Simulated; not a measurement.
**Sc3Ag (element-swapped structure): how the settings move a single-point run**

Aim: see which settings change the result for Sc3Ag (element-swapped structure), by how much, and at what cost.

Method: reference: DFT r2SCAN, plane waves, PAW, scalar-relativistic, no spin polarisation.

1 further run of the same task is left out (set aside as unsound or not needed).

### 1 The starting structure

Symmetry: Pm-3m, No. 221, cubic system. Conventional cell: a = 4.312 Å, b = 4.312 Å, c = 4.312 Å, α = 90.00°, β = 90.00°, γ = 90.00°. Around Ag (site symmetry m-3m) lie 12 Sc at 3.05 Å. Around Sc (site symmetry 4/mmm) lie 4 Ag at 3.05 Å and 8 Sc at 3.05 Å.

Coordinates:

```cif
data_structure
_symmetry_space_group_name_H-M 'Pm-3m'
_symmetry_Int_Tables_number 221
_cell_length_a 4.3119
_cell_length_b 4.3119
_cell_length_c 4.3119
_cell_angle_alpha 90.000
_cell_angle_beta 90.000
_cell_angle_gamma 90.000
_cell_volume 80.17
loop_
_atom_site_label
_atom_site_type_symbol
_atom_site_symmetry_multiplicity
_atom_site_Wyckoff_symbol
_atom_site_fract_x
_atom_site_fract_y
_atom_site_fract_z
_atom_site_occupancy
Ag1 Ag 1 a 0.00000 0.00000 0.00000 1
Sc1 Sc 3 c 0.00000 0.50000 0.50000 1
```

### 2 The reference run

Contents of input.yaml:

```yaml
crystal:
  lattice:
    - [4.311878, 0.0, 0.0]
    - [0.0, 4.311878, 0.0]
    - [0.0, 0.0, 4.311878]
  atoms:
    - { symbol: Ag, position: [0.0, 0.0, 0.0] }
    - { symbol: Sc, position: [0.0, 0.5, 0.5] }
    - { symbol: Sc, position: [0.5, 0.0, 0.5] }
    - { symbol: Sc, position: [0.5, 0.5, 0.0] }
  symmetry: { tolerance: 0.0003 }
kpoints:
  mp_grid: { grid: [4, 4, 4], shift: [0, 0, 0] }
magnetization:
  spin_polarized: false
scf:
  occupations: { method: fermi_dirac }
hamiltonian:
  pseudopotentials: { kind: paw }
  xc: r2scan
basis:
  ecutwfc: 500
output:
  forces: true
  stress: true
  eigenvalues: true
```

Launch:

```console
> dft run input.yaml --threads 1 --pin off --max-ram 2560MiB --backend cpu --events-out ev --progress --plain --runs-dir out
```

Log (excerpt; [...] marks lines left out):

```text
Warning: RAYON_NUM_THREADS=1 ignored (pool sized by the plan → 1); use --threads N
[...]
Pseudopotentials: kind: paw
Pseudopotential: Ag, paw, valence charge 19, recommended cutoff 500 eV (meta_gga), Ag.paw
Pseudopotential: Sc, paw, valence charge 11, recommended cutoff 500 eV (meta_gga), Sc.paw
Functional definition: r2SCAN
[...]
Crystal: 4 atoms, lattice volume = 80.168 Å³
Basis set: ecut = 500 eV, 2007 PW (Γ), exchange–correlation on 128×128×128 points (64 copies of the dense FFT grid, shifted against one another)
Bands: 32, of which v1, the nominal top of the filled ones, is band 26 counted from 1 (25 counted from 0)
Symmetry: 48 space group operations
Space group: Pm-3m (ITA 221), of the structure as read, at distance tolerance 1.3e-3 Å
k-points: 10 of 64
[...]
SCF iter   1: F=—  HF=-14025.727566 eV  |F-HF|=—  |Δ(HF+E_count)|=         —  Δρ=1.50e-2  dr2=3.46e-1  dr2_τ=1.67e-2  ethr=1.77e-3  ⟨swp⟩=3.8  Hψ=1008  notcnv=0
[...]
SCF iter   8: F=-14025.784269 eV  HF=-14025.784269 eV  |F-HF|=4.45e-9  |Δ(HF+E_count)|=   1.10e-7  Δρ=4.17e-6  dr2=1.26e-8  dr2_τ=4.03e-10  ethr=1.92e-10  ⟨swp⟩=4.9  Hψ=1042  notcnv=0
[...]
SCF converged after 8 iterations
Free energy (F): -14025.784269 eV
[...]
E sigma→0 (E₀):  -14025.689398 eV
Entropy (-TS):   -0.189741 eV (-47.435 meV/atom)
Fermi energy:    12.740112 eV
[...]
--- Forces (eV/Å), atoms counted from 1 ---
  atom   1  Ag    -0.00000000     0.00000000     0.00000000
  atom   2  Sc     0.00000000    -0.00000000     0.00000000
  atom   3  Sc     0.00000000    -0.00000000     0.00000000
  atom   4  Sc    -0.00000000    -0.00000000     0.00000000
[...]
--- Stress (GPa, compression-positive) ---
        6.592554       0.000000       0.000000
        0.000000       6.592554       0.000000
        0.000000       0.000000       6.592554
  P = ⅓ Tr σ = 6.5926 GPa (65.926 kbar)
--- Band table (eV; the first three rows and the last of 10) ---
[...]
```

Wall time 2.1 s (1 thread of Intel Xeon 6975P-C (Granite Rapids), shared host); peak memory 0.52 GiB.

### 3 Variant: mp_grid.grid [3, 3, 3], n_extra_bands 4, lower_state_search full

Changes to input.yaml since step 2:

```diff
@@ -12,3 +12,3 @@
 kpoints:
-  mp_grid: { grid: [4, 4, 4], shift: [0, 0, 0] }
+  mp_grid: { grid: [3, 3, 3], shift: [0, 0, 0] }
 magnetization:
@@ -17,2 +17,4 @@
   occupations: { method: fermi_dirac }
+  n_extra_bands: 4
+  lower_state_search: full
 hamiltonian:
```

Launch:

```console
> dft run input.yaml --threads 1 --pin off --max-ram 2560MiB --backend cpu --events-out ev --progress --plain --runs-dir out
```

Log (excerpt; [...] marks lines left out):

```text
Warning: RAYON_NUM_THREADS=1 ignored (pool sized by the plan → 1); use --threads N
scf.n_extra_bands = 4 over 26 filled bands (N_el = 52.0): the run solves 30 bands
the run goes by scf.lower_state_search full: where its kind and settings allow, a search for a lower-energy state can add stability tests and further SCF calculations, which can take many times as long as the SCF (see the manual's entry of the key); standard usually adds fewer, off none
[...]
Pseudopotentials: kind: paw
Pseudopotential: Ag, paw, valence charge 19, recommended cutoff 500 eV (meta_gga), Ag.paw
Pseudopotential: Sc, paw, valence charge 11, recommended cutoff 500 eV (meta_gga), Sc.paw
Functional definition: r2SCAN
[...]
Crystal: 4 atoms, lattice volume = 80.168 Å³
Basis set: ecut = 500 eV, 2007 PW (Γ), exchange–correlation on 128×128×128 points (64 copies of the dense FFT grid, shifted against one another)
[...]
SCF iter   2: F=-14025.846679 eV  HF=-14025.846679 eV  |F-HF|=8.70e-9  |Δ(HF+E_count)|=   2.87e-8  Δρ=3.67e-6  dr2=2.36e-8  dr2_τ=2.73e-10  ethr=1.18e-10  ⟨swp⟩=2.9  Hψ=866  notcnv=0
[...]
an SCF from the run's close, with 47 of the crystal's symmetry operations given up (14 k-points in place of 4), reached no lower state that the run goes on to. This is no proof of a minimum
SCF converged after 8 iterations
Free energy (F): -14025.846679 eV
[...]
E sigma→0 (E₀):  -14025.769364 eV
Entropy (-TS):   -0.154631 eV (-38.658 meV/atom)
Fermi energy:    12.773714 eV
[...]
--- Forces (eV/Å), atoms counted from 1 ---
  atom   1  Ag    -0.00000000    -0.00000000     0.00000000
  atom   2  Sc     0.00000000     0.00000000    -0.00000000
  atom   3  Sc    -0.00000000    -0.00000000     0.00000000
  atom   4  Sc     0.00000000     0.00000000     0.00000000
[...]
--- Stress (GPa, compression-positive) ---
        6.523939       0.000000      -0.000000
       -0.000000       6.523939       0.000000
        0.000000       0.000000       6.523939
  P = ⅓ Tr σ = 6.5239 GPa (65.239 kbar)
--- Band table (eV) ---
[...]
```

It took 21 s on 1 thread of Intel Xeon 6975P-C (Granite Rapids), shared host; peak memory 0.48 GiB.

Changing the k-point mesh, band count and search for lower states moves the energy by -15.6 meV/atom, and the mesh shows a spacing of 0.03 eV at the Fermi level, which on a coarse mesh need not be a gap. A gap read on a mesh depends on which points the mesh holds, and a coarse mesh shifts the density too. Cost: 21 s against 2.1 s.

### 4 Changed: scf.algorithm density_mixing, preconditioner kerker_dos, dispersion d3bjatm

Changes to input.yaml since step 2:

```diff
@@ -17,2 +17,4 @@
   occupations: { method: fermi_dirac }
+  algorithm: density_mixing
+  mixing: { preconditioner: kerker_dos }
 hamiltonian:
@@ -20,2 +22,3 @@
   xc: r2scan
+  dispersion: d3bjatm
 basis:
```

Launch:

```console
> dft run input.yaml --threads 1 --pin off --max-ram 2560MiB --backend cpu --events-out ev --progress --plain --runs-dir out
```

Log (excerpt; [...] marks lines left out):

```text
Warning: RAYON_NUM_THREADS=1 ignored (pool sized by the plan → 1); use --threads N
[...]
Pseudopotentials: kind: paw
Pseudopotential: Ag, paw, valence charge 19, recommended cutoff 500 eV (meta_gga), Ag.paw
Pseudopotential: Sc, paw, valence charge 11, recommended cutoff 500 eV (meta_gga), Sc.paw
Functional definition: r2SCAN
[...]
Crystal: 4 atoms, lattice volume = 80.168 Å³
Basis set: ecut = 500 eV, 2007 PW (Γ), exchange–correlation on 128×128×128 points (64 copies of the dense FFT grid, shifted against one another)
Bands: 32, of which v1, the nominal top of the filled ones, is band 26 counted from 1 (25 counted from 0)
Symmetry: 48 space group operations
Space group: Pm-3m (ITA 221), of the structure as read, at distance tolerance 1.3e-3 Å
k-points: 10 of 64
[...]
SCF iter   1: F=—  HF=-14026.474320 eV  |F-HF|=—  |Δ(HF+E_count)|=         —  Δρ=1.50e-2  dr2=3.46e-1  dr2_τ=1.67e-2  ethr=1.77e-3  ⟨swp⟩=3.8  Hψ=1008  notcnv=0
[...]
SCF iter   9: F=-14026.531023 eV  HF=-14026.531023 eV  |F-HF|=1.14e-9  |Δ(HF+E_count)|=   2.86e-8  Δρ=5.59e-6  dr2=3.43e-8  dr2_τ=5.08e-10  ethr=1.92e-10  ⟨swp⟩=4.2  Hψ=990  notcnv=0
[...]
SCF converged after 9 iterations
Free energy (F): -14026.531023 eV
[...]
E sigma→0 (E₀):  -14026.436149 eV
Entropy (-TS):   -0.189747 eV (-47.437 meV/atom)
Fermi energy:    12.740123 eV
[...]
--- Forces (eV/Å), atoms counted from 1 ---
  atom   1  Ag    -0.00000000     0.00000000     0.00000000
  atom   2  Sc     0.00000000     0.00000000     0.00000000
  atom   3  Sc     0.00000000    -0.00000000     0.00000000
  atom   4  Sc     0.00000000    -0.00000000    -0.00000000
[...]
--- Stress (GPa, compression-positive) ---
        5.420903      -0.000000       0.000000
        0.000000       5.420903       0.000000
        0.000000       0.000000       5.420903
  P = ⅓ Tr σ = 5.4209 GPa (54.209 kbar)
--- Band table (eV; the first three rows and the last of 10) ---
[...]
```

Run time: 2.3 s. Hardware: 1 thread of Intel Xeon 6975P-C (Granite Rapids), shared host; peak memory 0.52 GiB.

The energy moves by -186.7 meV/atom, nearly all of it the dispersion term itself (-186.7 meV/atom); that offset belongs to the model and is no gain or loss of stability; the pressure goes from 6.6 to 5.4 GPa.

### 5 Changed: dr2_threshold 1.0e-11, mixing.algorithm anderson, mixing.beta 0.05

Changes to input.yaml since step 2:

```diff
@@ -17,2 +17,4 @@
   occupations: { method: fermi_dirac }
+  convergence: { dr2_threshold: 1.0e-11 }
+  mixing: { algorithm: anderson, beta: 0.05 }
 hamiltonian:
@@ -26 +28,5 @@
   eigenvalues: true
+  write_density: true
+  write_potential: true
+  elf: true
+  volumetric_format: npy
```

Launch:

```console
> dft run input.yaml --threads 1 --pin off --max-ram 2560MiB --backend cpu --events-out ev --progress --plain --runs-dir out
```

Log (excerpt; [...] marks lines left out):

```text
Warning: RAYON_NUM_THREADS=1 ignored (pool sized by the plan → 1); use --threads N
[...]
Pseudopotentials: kind: paw
Pseudopotential: Ag, paw, valence charge 19, recommended cutoff 500 eV (meta_gga), Ag.paw
Pseudopotential: Sc, paw, valence charge 11, recommended cutoff 500 eV (meta_gga), Sc.paw
Functional definition: r2SCAN
[...]
Crystal: 4 atoms, lattice volume = 80.168 Å³
Basis set: ecut = 500 eV, 2007 PW (Γ), exchange–correlation on 128×128×128 points (64 copies of the dense FFT grid, shifted against one another)
Bands: 32, of which v1, the nominal top of the filled ones, is band 26 counted from 1 (25 counted from 0)
Symmetry: 48 space group operations
Space group: Pm-3m (ITA 221), of the structure as read, at distance tolerance 1.3e-3 Å
k-points: 10 of 64
[...]
SCF converged after 27 iterations
Stability not checked: this state was not tested for a lower state beside it, because the mixer in use, unlike msr1, does not test its closes by its own steps (another_mixer; see scf.mixing.algorithm and scf.lower_state_search)
Free energy (F): -14025.784269 eV
[...]
E sigma→0 (E₀):  -14025.689401 eV
Entropy (-TS):   -0.189735 eV (-47.434 meV/atom)
Fermi energy:    12.740123 eV
[...]
--- Forces (eV/Å), atoms counted from 1 ---
  atom   1  Ag    -0.00000000     0.00000000     0.00000000
  atom   2  Sc     0.00000000     0.00000000    -0.00000000
  atom   3  Sc     0.00000000    -0.00000000    -0.00000000
  atom   4  Sc    -0.00000000    -0.00000000    -0.00000000
[...]
--- Stress (GPa, compression-positive) ---
        6.592502       0.000000       0.000000
       -0.000000       6.592502       0.000000
        0.000000       0.000000       6.592502
  P = ⅓ Tr σ = 6.5925 GPa (65.925 kbar)
--- Band table (eV; the first three rows and the last of 10) ---
[...]
```

It took 4.3 s on 1 thread of Intel Xeon 6975P-C (Granite Rapids), shared host; peak memory 0.52 GiB.

With the changed convergence setting and mixing the energy agrees within 0.5 meV/atom.

### 6 Side by side

| run | ending | energy change | pressure (GPa) | gap (eV) | force (eV/Å) | cycles | time |
| --- | --- | --- | --- | --- | --- | --- | --- |
| reference | converged | 0 | 6.6 | 0.00 | 0.00 | 8 | 2.1 s |
| 1: mp_grid.grid [3, 3, 3], n_extra_bands 4, lower_state_search full | converged | -15.6 meV/atom | 6.5 | 0.03 | 0.00 | 8 | 21 s |
| 2: scf.algorithm density_mixing, preconditioner kerker_dos, dispersion d3bjatm | converged | -186.7 meV/atom (offset of the dispersion model) | 5.4 | 0.00 | 0.00 | 9 | 2.3 s |
| 3: dr2_threshold 1.0e-11, mixing.algorithm anderson, mixing.beta 0.05 | converged | 0.0 meV/atom | 6.6 | 0.00 | 0.00 | 27 | 4.3 s |

Times don't compare one to one where runs were asked for different outputs or read a saved state (see the inputs); cycles may leave out searches for a lower state.

Residual by cycle in the longest SCF loop of each run; runs are numbered as in the table. The quantity is the density residual dr2, in eV.

| cycle | reference | run 1 | run 2 | run 3 |
| --- | --- | --- | --- | --- |
| 1 | 0.346 | 0.198 | 0.346 | 0.346 |
| 3 | 0.00582 | 0.00389 | 0.00898 | 0.377 |
| 6 | 8.6e-6 | 4.6e-6 | 2.6e-5 | 0.00708 |
| 8 | 1.3e-8 | 6.0e-8 | 2.3e-7 | 0.00201 |
| 10 | - | - | - | 4.4e-5 |
| 13 | - | - | - | 2.0e-6 |
| 15 | - | - | - | 1.7e-7 |
| 18 | - | - | - | 9.0e-9 |
| 20 | - | - | - | 6.2e-9 |
| 22 | - | - | - | 5.6e-10 |
| 25 | - | - | - | 4.1e-11 |
| 27 | - | - | - | 9.7e-12 |

What this shows: Of the converged runs whose energies compare with the reference's, «mp_grid.grid [3, 3, 3], n_extra_bands 4, lower_state_search full» moves the energy most (-15.6 meV/atom).

The reference has limits of its own: its mesh is coarse for a cell with so small a gap or none; the structure is made up and not relaxed.
